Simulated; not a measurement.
# LuAu: the cost of one run

Computed with an electronic-structure code (DFT PBE, scalar-relativistic, plane waves, PAW, unless a step's input says otherwise).

1 further run of the same task is left out (it didn't finish).

### Step 1. Starting point

Symmetry: Pm-3m, No. 221, cubic system. Conventional cell: a = 3.533 Å, b = 3.533 Å, c = 3.533 Å, α = 90.00°, β = 90.00°, γ = 90.00°. Lu (site symmetry m-3m) has 8 Au at 3.06 Å as nearest neighbours. Au (site symmetry m-3m) is surrounded by 8 Lu at 3.06 Å.

As a file:

```
CELL_PARAMETERS angstrom
3.53252 0.00000 0.00000
0.00000 3.53252 0.00000
0.00000 0.00000 3.53252
ATOMIC_POSITIONS crystal
Lu 0.00000 0.00000 0.00000
Au 0.50000 0.50000 0.50000
```

It is the result of an earlier relaxation at this level (volume 22.04 Å³/atom; gap on the mesh: none (metal)).

### Step 2. The slab

Miller indices refer to the conventional cell of the relaxed bulk, Pm-3m (No. 221): a = 3.533 Å, b = 3.533 Å, c = 3.533 Å, α = 90.00°, β = 90.00°, γ = 90.00°.

A (110) slab, 5.0 Å thick as cut, with 17 Å of vacuum; its outer planes are LuAu (top) and LuAu (bottom).

The slab as cut. Layers, bottom to top:

```
plane  atoms per cell  height over the lowest (Å)
    1            LuAu                        0.00
    2            LuAu                        2.50
    3            LuAu                        5.00
```

### Step 3. Relaxing the clean slab

File input.yaml:

```yaml
crystal:
  lattice:
    - [3.5325205225, 0.0, 0.0]
    - [0.0, 4.9957384323, 0.0]
    - [0.0, 0.0, 21.9957384323]
  atoms:
    - { symbol: Lu, position: [0.0, 0.5, 0.3864384924] }
    - { symbol: Au, position: [0.5, 0.0, 0.3864384924] }
    - { symbol: Lu, position: [0.0, 0.0, 0.5] }
    - { symbol: Au, position: [0.5, 0.5, 0.5] }
    - { symbol: Lu, position: [0.0, 0.5, 0.6135615076] }
    - { symbol: Au, position: [0.5, 0.0, 0.6135615076] }
basis:
  ecutwfc: 420
kpoints:
  mp_grid: { grid: [8, 6, 1] }
hamiltonian:
  xc: pbe
scf:
  occupations: { method: gaussian, width: 0.1 }
output:
  forces: true
  eigenvalues: true
  write_density: true
  write_potential: true
  elf: true
  volumetric_format: npy
relax:
  adjacent_minimum: "off"
  f_tol: 0.03
  max_steps: 70
  constraints: [{ sites: [0, 1] }]
efield:
  axis: 3
  dipole_correction: true
  ramp_width: 0.04
```

The run is started by

```bash
$ dft run input.yaml --threads 4 --pin off --max-ram 10240MiB --backend cpu --events-out ev --progress --plain --runs-dir out
```

What time and memory should one allow on 4 threads of Arm Neoverse V1, shared host?

About 74 s, with a peak of 1.1 GiB.
